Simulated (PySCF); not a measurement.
**Rh⁺: excitation energy in ANO-RCC-VTZP**

Wanted: the excitation energy of rhodium, up a ladder of methods.

Method: unrestricted determinants in a Gaussian basis, no spin-orbit coupling in the energies. Code: PySCF 2.14.0.

**1. Starting point**

| Quantity | Value |
| --- | --- |
| Element | rhodium (Z = 45) |
| Basis | ANO-RCC-VTZP |
| Hamiltonian | the spin-free X2C one-electron Hamiltonian (Gaussian nucleus) |
| State 1 | Rh⁺: [Kr] 4d7 5p1, one real determinant (an excited configuration) |
| Needed too, but not shown | Rh⁺ [Kr] 4d8 (3F) |
| Methods | UHF, LDA, PBE, PBE0, r2SCAN, r2SCAN0, BP86, wB97X-V, MP2 |
| Core shells frozen in the correlated runs | valence: [Kr]; valence and next inner shell: [Ar] 3d10 (for Rh⁺) |

The outer shells:

Rh+ [Kr] 4d7 5p1
```
[Kr] core
4d [↑↓][↑↓][↑ ][↑ ][↑ ]
5p [↑ ][  ][  ]
```

The runs were made by one driver on top of PySCF. The scripts below sum up each run's settings (the driver also hands on starting orbitals that pick excited configurations, and frozen orbitals as a list rather than a count), and the logs come from the driver's own runs. The driver starts from symmetry-adapted Hartree-Fock orbitals, holds the occupation by maximum overlap and uses a logarithmic radial grid for functionals, so a plain start would take other cycles.

The integrals over 68 functions and the set-up took 17 s of CPU time.

**2. Rh⁺ [Kr] 4d7 5p1: the ladder of methods**

Level: UHF.

input.py

```python
from pyscf import gto, scf, dft, mp, cc
import basis_set_exchange as bse
mol = gto.M(atom="Rh 0 0 0", charge=1, spin=4, symmetry="D2h",
            basis=gto.basis.parse(bse.get_basis("ANO-RCC-VTZP", elements=["Rh"], fmt="nwchem")),
            nucmod="G")
mf = scf.UHF(mol).sfx2c1e()
mf.irrep_nelec = {'Ag': (8, 7), 'B1g': (2, 2), 'B2g': (2, 1), 'B3g': (2, 1), 'B1u': (3, 3), 'B2u': (4, 3), 'B3u': (3, 3)}
mf.kernel()
```

The log of the run:

```text
damping factor = 0
level_shift factor = 0
DIIS = <class 'pyscf.scf.diis.CDIIS'>
diis_start_cycle = 1
diis_space = 10
diis_damp = 0
SCF conv_tol = 1e-09
SCF conv_tol_grad = None
number electrons alpha = 24  beta = 20
cycle= 1 E= -4780.58696804624  delta_E= -0.0095  |g|= 0.0407  |ddm|= 0.0659
cycle= 2 E= -4780.58757720354  delta_E= -0.000609  |g|= 0.0119  |ddm|= 0.0229
cycle= 3 E= -4780.58777032785  delta_E= -0.000193  |g|= 0.00634  |ddm|= 0.0197
cycle= 4 E= -4780.58786601614  delta_E= -9.57e-05  |g|= 0.00539  |ddm|= 0.013
cycle= 5 E= -4780.58804644589  delta_E= -0.00018  |g|= 0.00382  |ddm|= 0.032
cycle= 6 E= -4780.58818148478  delta_E= -0.000135  |g|= 0.00226  |ddm|= 0.0375
cycle= 7 E= -4780.58823666591  delta_E= -5.52e-05  |g|= 0.000913  |ddm|= 0.0322
cycle= 8 E= -4780.58824270251  delta_E= -6.04e-06  |g|= 0.000263  |ddm|= 0.011
cycle= 9 E= -4780.58824297599  delta_E= -2.73e-07  |g|= 9.09e-05  |ddm|= 0.00206
cycle= 10 E= -4780.58824300222  delta_E= -2.62e-08  |g|= 3.22e-05  |ddm|= 0.000496
cycle= 11 E= -4780.58824300517  delta_E= -2.95e-09  |g|= 5.71e-06  |ddm|= 0.00015
cycle= 12 E= -4780.58824300528  delta_E= -1.07e-10  |g|= 1.61e-06  |ddm|= 5.21e-05
converged SCF energy = -4780.58824300528  <S^2> = 6.0054115  2S+1 = 5.0021641
```

CPU time 1 s on a shared host, the integrals not counted.

Orbital energies by shell (radii are means over both spins):

```csv
shell,electrons,mean orbital energy (eV),spread (eV),rms radius (bohr)
1s α,1,-23352.7,0,0.0374
1s β,1,-23352.7,0,0.0374
2s α,1,-3479.6,0,0.154
2s β,1,-3478.8,0,0.154
2p α,3,-3114.5,0.115,0.137
2p β,3,-3113.7,0.044,0.137
3s α,1,-668.28,0,0.415
3s β,1,-667.82,0,0.415
3p α,3,-544.93,0.199,0.419
3p β,3,-544.35,0.074,0.419
3d α,5,-347.62,0.385,0.403
3d β,5,-346.37,1.189,0.403
4s α,1,-116.94,0,1.05
4s β,1,-111.69,0,1.05
4p α,3,-80.123,0.407,1.16
4p β,3,-73.415,0.658,1.16
4d α,5,-25.774,1.289,1.58
4d β,2,-23.204,0.241,1.58
5p α,1,-10.207,0,3.91
```

⟨S²⟩ = 6.005, ⟨L²⟩ = 13.94.

Spin-orbit constants on these orbitals (cm⁻¹; bare nucleus, screened nucleus, mean field): 4d 1745, 1358, n/a; 5p 1299, 1242, n/a. To first order in LS coupling the lowest level has J = 6 and lies 0.175 eV below the centre of the term.

⟨L²⟩ = 13.94 against 20 for a pure G term, so this real determinant mixes terms.

Level: LDA.

input.py, as changed from the run before:

```diff
@@ -5,3 +5,3 @@
             nucmod="G")
-mf = scf.UHF(mol).sfx2c1e()
+mf = dft.UKS(mol, xc="LDA,VWN").sfx2c1e()
 mf.irrep_nelec = {'Ag': (8, 7), 'B1g': (2, 2), 'B2g': (2, 1), 'B3g': (2, 1), 'B1u': (3, 3), 'B2u': (4, 3), 'B3u': (3, 3)}
```

The log of the run:

```text
damping factor = 0
level_shift factor = 0
DIIS = <class 'pyscf.scf.diis.CDIIS'>
diis_start_cycle = 1
diis_space = 10
diis_damp = 0
SCF conv_tol = 1e-09
SCF conv_tol_grad = None
number electrons alpha = 24  beta = 20
XC functionals = LDA,VWN
    P. A. M. Dirac.,  Math. Proc. Cambridge Philos. Soc. 26, 376 (1930)
    F. Bloch.,  Z. Phys. 57, 545 (1929)
    S. H. Vosko, L. Wilk, and M. Nusair.,  Can. J. Phys. 58, 1200 (1980)
cycle= 1 E= -4777.69715624166  delta_E= -0.0229  |g|= 0.103  |ddm|= 0.463
cycle= 2 E= -4777.69600805649  delta_E= 0.00115  |g|= 0.102  |ddm|= 0.397
cycle= 3 E= -4777.69908791744  delta_E= -0.00308  |g|= 0.0178  |ddm|= 0.29
cycle= 4 E= -4777.69917679345  delta_E= -8.89e-05  |g|= 0.00297  |ddm|= 0.0326
cycle= 5 E= -4777.69917786108  delta_E= -1.07e-06  |g|= 0.00166  |ddm|= 0.00428
cycle= 6 E= -4777.6991786498  delta_E= -7.89e-07  |g|= 0.000394  |ddm|= 0.00283
cycle= 7 E= -4777.69917868246  delta_E= -3.27e-08  |g|= 0.00022  |ddm|= 0.000358
cycle= 8 E= -4777.69917869572  delta_E= -1.33e-08  |g|= 2.81e-05  |ddm|= 0.000318
cycle= 9 E= -4777.69917869596  delta_E= -2.36e-10  |g|= 1e-06  |ddm|= 5.22e-05
converged SCF energy = -4777.69917869596  <S^2> = 6.0004717  2S+1 = 5.0001887
```

It used 1.6 s of CPU time after the integrals (shared host).

Level: PBE.

input.py, as changed from the run before:

```diff
@@ -5,3 +5,3 @@
             nucmod="G")
-mf = dft.UKS(mol, xc="LDA,VWN").sfx2c1e()
+mf = dft.UKS(mol, xc="PBE").sfx2c1e()
 mf.irrep_nelec = {'Ag': (8, 7), 'B1g': (2, 2), 'B2g': (2, 1), 'B3g': (2, 1), 'B1u': (3, 3), 'B2u': (4, 3), 'B3u': (3, 3)}
```

The log of the run:

```text
damping factor = 0
level_shift factor = 0
DIIS = <class 'pyscf.scf.diis.CDIIS'>
diis_start_cycle = 1
diis_space = 10
diis_damp = 0
SCF conv_tol = 1e-09
SCF conv_tol_grad = None
number electrons alpha = 24  beta = 20
XC functionals = PBE
    J. P. Perdew, K. Burke, and M. Ernzerhof.,  Phys. Rev. Lett. 77, 3865 (1996)
    J. P. Perdew, K. Burke, and M. Ernzerhof.,  Phys. Rev. Lett. 78, 1396 (1997)
    J. P. Perdew, K. Burke, and M. Ernzerhof.,  Phys. Rev. Lett. 77, 3865 (1996)
    J. P. Perdew, K. Burke, and M. Ernzerhof.,  Phys. Rev. Lett. 78, 1396 (1997)
cycle= 1 E= -4782.53475382483  delta_E= -0.0164  |g|= 0.0675  |ddm|= 0.279
cycle= 2 E= -4782.53499937955  delta_E= -0.000246  |g|= 0.044  |ddm|= 0.0733
cycle= 3 E= -4782.53539623354  delta_E= -0.000397  |g|= 0.0137  |ddm|= 0.0602
cycle= 4 E= -4782.53543672918  delta_E= -4.05e-05  |g|= 0.00381  |ddm|= 0.0103
cycle= 5 E= -4782.53543896585  delta_E= -2.24e-06  |g|= 0.00228  |ddm|= 0.000906
cycle= 6 E= -4782.53544064262  delta_E= -1.68e-06  |g|= 0.000281  |ddm|= 0.00465
cycle= 7 E= -4782.53544066429  delta_E= -2.17e-08  |g|= 1.64e-05  |ddm|= 0.000298
cycle= 8 E= -4782.53544066442  delta_E= -1.32e-10  |g|= 2.45e-06  |ddm|= 3.54e-05
converged SCF energy = -4782.53544066442  <S^2> = 6.0009743  2S+1 = 5.0003897
```

CPU time 2.8 s on a shared host, the integrals not counted.

Level: PBE0.

input.py, as changed from the run before:

```diff
@@ -5,3 +5,3 @@
             nucmod="G")
-mf = dft.UKS(mol, xc="PBE").sfx2c1e()
+mf = dft.UKS(mol, xc="PBE0").sfx2c1e()
 mf.irrep_nelec = {'Ag': (8, 7), 'B1g': (2, 2), 'B2g': (2, 1), 'B3g': (2, 1), 'B1u': (3, 3), 'B2u': (4, 3), 'B3u': (3, 3)}
```

The log of the run:

```text
damping factor = 0
level_shift factor = 0
DIIS = <class 'pyscf.scf.diis.CDIIS'>
diis_start_cycle = 1
diis_space = 10
diis_damp = 0
SCF conv_tol = 1e-09
SCF conv_tol_grad = None
number electrons alpha = 24  beta = 20
XC functionals = PBE0
    C. Adamo and V. Barone.,  J. Chem. Phys. 110, 6158 (1999)
    M. Ernzerhof and G. E. Scuseria.,  J. Chem. Phys. 110, 5029 (1999)
cycle= 1 E= -4782.60967414942  delta_E= -0.0104  |g|= 0.0308  |ddm|= 0.103
cycle= 2 E= -4782.61005637689  delta_E= -0.000382  |g|= 0.00843  |ddm|= 0.038
cycle= 3 E= -4782.61019911695  delta_E= -0.000143  |g|= 0.00573  |ddm|= 0.026
cycle= 4 E= -4782.61031126603  delta_E= -0.000112  |g|= 0.00441  |ddm|= 0.0257
cycle= 5 E= -4782.6104323683  delta_E= -0.000121  |g|= 0.00247  |ddm|= 0.0406
cycle= 6 E= -4782.61048653836  delta_E= -5.42e-05  |g|= 0.000555  |ddm|= 0.0433
cycle= 7 E= -4782.610488224  delta_E= -1.69e-06  |g|= 0.000171  |ddm|= 0.00918
cycle= 8 E= -4782.61048823842  delta_E= -1.44e-08  |g|= 3.79e-05  |ddm|= 0.000991
cycle= 9 E= -4782.61048824432  delta_E= -5.89e-09  |g|= 8.56e-06  |ddm|= 0.000423
cycle= 10 E= -4782.61048824446  delta_E= -1.39e-10  |g|= 3.51e-07  |ddm|= 6.31e-05
converged SCF energy = -4782.61048824446  <S^2> = 6.001636  2S+1 = 5.0006544
```

It used 3.5 s of CPU time after the integrals (shared host).

Level: r2SCAN.

input.py, as changed from the run before:

```diff
@@ -5,3 +5,3 @@
             nucmod="G")
-mf = dft.UKS(mol, xc="PBE0").sfx2c1e()
+mf = dft.UKS(mol, xc="R2SCAN").sfx2c1e()
 mf.irrep_nelec = {'Ag': (8, 7), 'B1g': (2, 2), 'B2g': (2, 1), 'B3g': (2, 1), 'B1u': (3, 3), 'B2u': (4, 3), 'B3u': (3, 3)}
```

The log of the run:

```text
damping factor = 0
level_shift factor = 0
DIIS = <class 'pyscf.scf.diis.CDIIS'>
diis_start_cycle = 1
diis_space = 10
diis_damp = 0
SCF conv_tol = 1e-09
SCF conv_tol_grad = None
number electrons alpha = 24  beta = 20
XC functionals = R2SCAN
    J. W. Furness, A. D. Kaplan, J. Ning, J. P. Perdew, and J. Sun.,  J. Phys. Chem. Lett. 11, 8208-8215 (2020)
    J. W. Furness, A. D. Kaplan, J. Ning, J. P. Perdew, and J. Sun.,  J. Phys. Chem. Lett. 11, 9248-9248 (2020)
    J. W. Furness, A. D. Kaplan, J. Ning, J. P. Perdew, and J. Sun.,  J. Phys. Chem. Lett. 11, 8208-8215 (2020)
    J. W. Furness, A. D. Kaplan, J. Ning, J. P. Perdew, and J. Sun.,  J. Phys. Chem. Lett. 11, 9248-9248 (2020)
cycle= 1 E= -4782.93206349836  delta_E= -0.0119  |g|= 0.0459  |ddm|= 0.162
cycle= 2 E= -4782.93241413733  delta_E= -0.000351  |g|= 0.0197  |ddm|= 0.0359
cycle= 3 E= -4782.93250357454  delta_E= -8.94e-05  |g|= 0.00947  |ddm|= 0.0251
cycle= 4 E= -4782.93254032521  delta_E= -3.68e-05  |g|= 0.00355  |ddm|= 0.0149
cycle= 5 E= -4782.9325557686  delta_E= -1.54e-05  |g|= 0.000473  |ddm|= 0.0189
cycle= 6 E= -4782.9325563811  delta_E= -6.13e-07  |g|= 0.000403  |ddm|= 0.00335
cycle= 7 E= -4782.93255651794  delta_E= -1.37e-07  |g|= 3.53e-05  |ddm|= 0.00191
cycle= 8 E= -4782.93255651956  delta_E= -1.62e-09  |g|= 7.63e-06  |ddm|= 0.000138
cycle= 9 E= -4782.9325565196  delta_E= -4.18e-11  |g|= 5.89e-07  |ddm|= 2.52e-05
converged SCF energy = -4782.9325565196  <S^2> = 6.0023483  2S+1 = 5.0009392
```

It used 5.2 s of CPU time after the integrals (shared host).

Level: r2SCAN0.

input.py, as changed from the run before:

```diff
@@ -5,3 +5,3 @@
             nucmod="G")
-mf = dft.UKS(mol, xc="R2SCAN").sfx2c1e()
+mf = dft.UKS(mol, xc="HYB_MGGA_XC_R2SCAN0").sfx2c1e()
 mf.irrep_nelec = {'Ag': (8, 7), 'B1g': (2, 2), 'B2g': (2, 1), 'B3g': (2, 1), 'B1u': (3, 3), 'B2u': (4, 3), 'B3u': (3, 3)}
```

The log of the run:

```text
damping factor = 0
level_shift factor = 0
DIIS = <class 'pyscf.scf.diis.CDIIS'>
diis_start_cycle = 1
diis_space = 10
diis_damp = 0
SCF conv_tol = 1e-09
SCF conv_tol_grad = None
number electrons alpha = 24  beta = 20
XC functionals = HYB_MGGA_XC_R2SCAN0
    M. Bursch, H. Neugebauer, S. Ehlert, and S. Grimme.,  J. Chem. Phys. 156, 134105 (2022)
cycle= 1 E= -4782.9123878811  delta_E= -0.00919  |g|= 0.028  |ddm|= 0.0937
cycle= 2 E= -4782.91278039032  delta_E= -0.000393  |g|= 0.00724  |ddm|= 0.0353
cycle= 3 E= -4782.91292314532  delta_E= -0.000143  |g|= 0.00526  |ddm|= 0.0252
cycle= 4 E= -4782.91304455179  delta_E= -0.000121  |g|= 0.00377  |ddm|= 0.0286
cycle= 5 E= -4782.91317497142  delta_E= -0.00013  |g|= 0.00134  |ddm|= 0.0625
cycle= 6 E= -4782.91317916634  delta_E= -4.19e-06  |g|= 0.000623  |ddm|= 0.00718
cycle= 7 E= -4782.91318078606  delta_E= -1.62e-06  |g|= 0.000221  |ddm|= 0.00662
cycle= 8 E= -4782.91318081114  delta_E= -2.51e-08  |g|= 6.14e-05  |ddm|= 0.000484
cycle= 9 E= -4782.91318081952  delta_E= -8.38e-09  |g|= 7.99e-06  |ddm|= 0.00038
cycle= 10 E= -4782.91318081966  delta_E= -1.42e-10  |g|= 1.66e-06  |ddm|= 3.31e-05
converged SCF energy = -4782.91318081966  <S^2> = 6.0028163  2S+1 = 5.0011264
```

CPU time 5.8 s on a shared host, the integrals not counted.

Level: BP86.

input.py, as changed from the run before:

```diff
@@ -5,3 +5,3 @@
             nucmod="G")
-mf = dft.UKS(mol, xc="HYB_MGGA_XC_R2SCAN0").sfx2c1e()
+mf = dft.UKS(mol, xc="B88,P86").sfx2c1e()
 mf.irrep_nelec = {'Ag': (8, 7), 'B1g': (2, 2), 'B2g': (2, 1), 'B3g': (2, 1), 'B1u': (3, 3), 'B2u': (4, 3), 'B3u': (3, 3)}
```

The log of the run:

```text
damping factor = 0
level_shift factor = 0
DIIS = <class 'pyscf.scf.diis.CDIIS'>
diis_start_cycle = 1
diis_space = 10
diis_damp = 0
SCF conv_tol = 1e-09
SCF conv_tol_grad = None
number electrons alpha = 24  beta = 20
XC functionals = B88,P86
    A. D. Becke.,  Phys. Rev. A 38, 3098 (1988)
    J. P. Perdew.,  Phys. Rev. B 33, 8822 (1986)
cycle= 1 E= -4783.50649241409  delta_E= -0.0175  |g|= 0.0642  |ddm|= 0.27
cycle= 2 E= -4783.50674548877  delta_E= -0.000253  |g|= 0.0407  |ddm|= 0.0576
cycle= 3 E= -4783.50707686438  delta_E= -0.000331  |g|= 0.0136  |ddm|= 0.0525
cycle= 4 E= -4783.50711734945  delta_E= -4.05e-05  |g|= 0.0037  |ddm|= 0.0109
cycle= 5 E= -4783.5071195612  delta_E= -2.21e-06  |g|= 0.00224  |ddm|= 0.00103
cycle= 6 E= -4783.50712137672  delta_E= -1.82e-06  |g|= 0.000268  |ddm|= 0.00542
cycle= 7 E= -4783.50712139743  delta_E= -2.07e-08  |g|= 1.36e-05  |ddm|= 0.000351
cycle= 8 E= -4783.50712139754  delta_E= -1.09e-10  |g|= 2.33e-06  |ddm|= 3.44e-05
converged SCF energy = -4783.50712139754  <S^2> = 6.0009719  2S+1 = 5.0003888
```

CPU time 2.3 s on a shared host, the integrals not counted.

Level: wB97X-V.

input.py, as changed from the run before:

```diff
@@ -5,3 +5,3 @@
             nucmod="G")
-mf = dft.UKS(mol, xc="B88,P86").sfx2c1e()
+mf = dft.UKS(mol, xc="WB97X_V").sfx2c1e()
 mf.irrep_nelec = {'Ag': (8, 7), 'B1g': (2, 2), 'B2g': (2, 1), 'B3g': (2, 1), 'B1u': (3, 3), 'B2u': (4, 3), 'B3u': (3, 3)}
```

The log of the run:

```text
damping factor = 0
level_shift factor = 0
DIIS = <class 'pyscf.scf.diis.CDIIS'>
diis_start_cycle = 1
diis_space = 10
diis_damp = 0
SCF conv_tol = 1e-09
SCF conv_tol_grad = None
number electrons alpha = 24  beta = 20
XC functionals = WB97X_V
    N. Mardirossian and M. Head-Gordon.,  Phys. Chem. Chem. Phys. 16, 9904-9924 (2014)
NLC functional = WB97X_V
cycle= 1 E= -4782.65088172862  delta_E= -0.0102  |g|= 0.0311  |ddm|= 0.0796
cycle= 2 E= -4782.65137654601  delta_E= -0.000495  |g|= 0.00855  |ddm|= 0.0313
cycle= 3 E= -4782.65154901391  delta_E= -0.000172  |g|= 0.00588  |ddm|= 0.0203
cycle= 4 E= -4782.65173632717  delta_E= -0.000187  |g|= 0.00481  |ddm|= 0.0277
cycle= 5 E= -4782.65207949981  delta_E= -0.000343  |g|= 0.00272  |ddm|= 0.0756
cycle= 6 E= -4782.6521849825  delta_E= -0.000105  |g|= 0.00133  |ddm|= 0.0463
cycle= 7 E= -4782.65221010811  delta_E= -2.51e-05  |g|= 0.000482  |ddm|= 0.0283
cycle= 8 E= -4782.65221167514  delta_E= -1.57e-06  |g|= 0.000176  |ddm|= 0.00658
cycle= 9 E= -4782.65221171064  delta_E= -3.55e-08  |g|= 7.1e-05  |ddm|= 0.000557
cycle= 10 E= -4782.65221172308  delta_E= -1.24e-08  |g|= 2.67e-05  |ddm|= 0.000346
cycle= 11 E= -4782.65221172432  delta_E= -1.24e-09  |g|= 5.85e-06  |ddm|= 0.000107
cycle= 12 E= -4782.65221172443  delta_E= -1.11e-10  |g|= 1.16e-06  |ddm|= 6.02e-05
converged SCF energy = -4782.65221172443  <S^2> = 6.0015881  2S+1 = 5.0006352
```

CPU time 24 s on a shared host, the integrals not counted.

Level: MP2 (valence).

input.py, as changed from the run before:

```diff
@@ -5,4 +5,5 @@
             nucmod="G")
-mf = dft.UKS(mol, xc="WB97X_V").sfx2c1e()
+mf = scf.UHF(mol).sfx2c1e()
 mf.irrep_nelec = {'Ag': (8, 7), 'B1g': (2, 2), 'B2g': (2, 1), 'B3g': (2, 1), 'B1u': (3, 3), 'B2u': (4, 3), 'B3u': (3, 3)}
 mf.kernel()
+mp.UMP2(mf, frozen=18).kernel()
```

No log was kept for this step.

CPU time 0.22 s on a shared host, the integrals not counted.

With 8 electrons correlated, the MP2 correlation energy is -0.17425 hartree (-0.07914 same spin, -0.09511 opposite spin); the SCS form gives -0.14051. Largest pairs of shells: 4d-4d -0.1542, 4d-5p -0.0201, 5p-5p 0.0000.

**3. Rh⁺ [Kr] 4d7 5p1, continued**

Level: MP2 (valence and next inner shell).

input.py: that of step 2 with these lines changed.

```diff
@@ -8,2 +8,2 @@
 mf.kernel()
-mp.UMP2(mf, frozen=18).kernel()
+mp.UMP2(mf, frozen=14).kernel()
```

The driver printed no log here.

CPU time 0.28 s on a shared host, the integrals not counted.

With 16 electrons correlated, the MP2 correlation energy is -0.46995 hartree (-0.15701 same spin, -0.31294 opposite spin); the SCS form gives -0.42786. Largest pairs of shells: 4p-4d -0.1718, 4d-4d -0.1542, 4p-4p -0.0595, 4s-4p -0.0283, 4s-4d -0.0262.

Radial density 4πr²ρ of Rh⁺ at UHF, without picture-change correction:

```csv
r (bohr),density,spin density
0.000724,0.936,0.000
0.00122,2.18,0.000
0.00205,4.95,0.000
0.00345,10.7,0.000
0.00580,21.6,-0.001
0.00975,38.2,-0.001
0.0164,54.3,-0.001
0.0276,55.9,0.000
0.0464,48.6,0.005
0.0781,65.3,0.040
0.131,64.0,0.232
0.221,47.8,0.549
0.372,51.2,0.180
0.625,15.6,0.480
1.05,15.0,2.408
1.77,4.47,1.382
2.97,0.700,0.475
5.00,0.149,0.144
8.41,0.00350,0.003
```

**4. Differences of total energies**

Excitation energy: Rh⁺ [Kr] 4d8 (3F) → Rh⁺ [Kr] 4d7 5p1 (high-spin determinant).

```csv
method,value (eV)
UHF,6.056
LDA,7.367
PBE,7.167
PBE0,7.103
r2SCAN,7.033
r2SCAN0,7.010
BP86,7.199
wB97X-V,7.488
MP2 (valence),7.237
SCS-MP2 (valence),7.438
MP2 (valence and next inner shell),7.269
SCS-MP2 (valence and next inner shell),7.315
```

A first-order spin-orbit estimate (lowest level to lowest level, LS coupling) adds 0.058 eV. The determinant of Rh+ mixes LS terms, which raises its energy at the Hartree-Fock and MP2 levels.

The differences also use runs on Rh⁺ [Kr] 4d8 (3F), which are not shown here.

**5. Summary of results**

| quantity | value |
| --- | --- |
| excitation energy, Rh⁺ → [Kr] 4d7 5p1 | UHF 6.056, MP2 (valence and next inner shell) 7.269 eV |

In words: The methods span 1.432 eV, from UHF (6.056) to wB97X-V (7.488). No reference value is at hand in this session. The basis is finite, and no extrapolation was made.
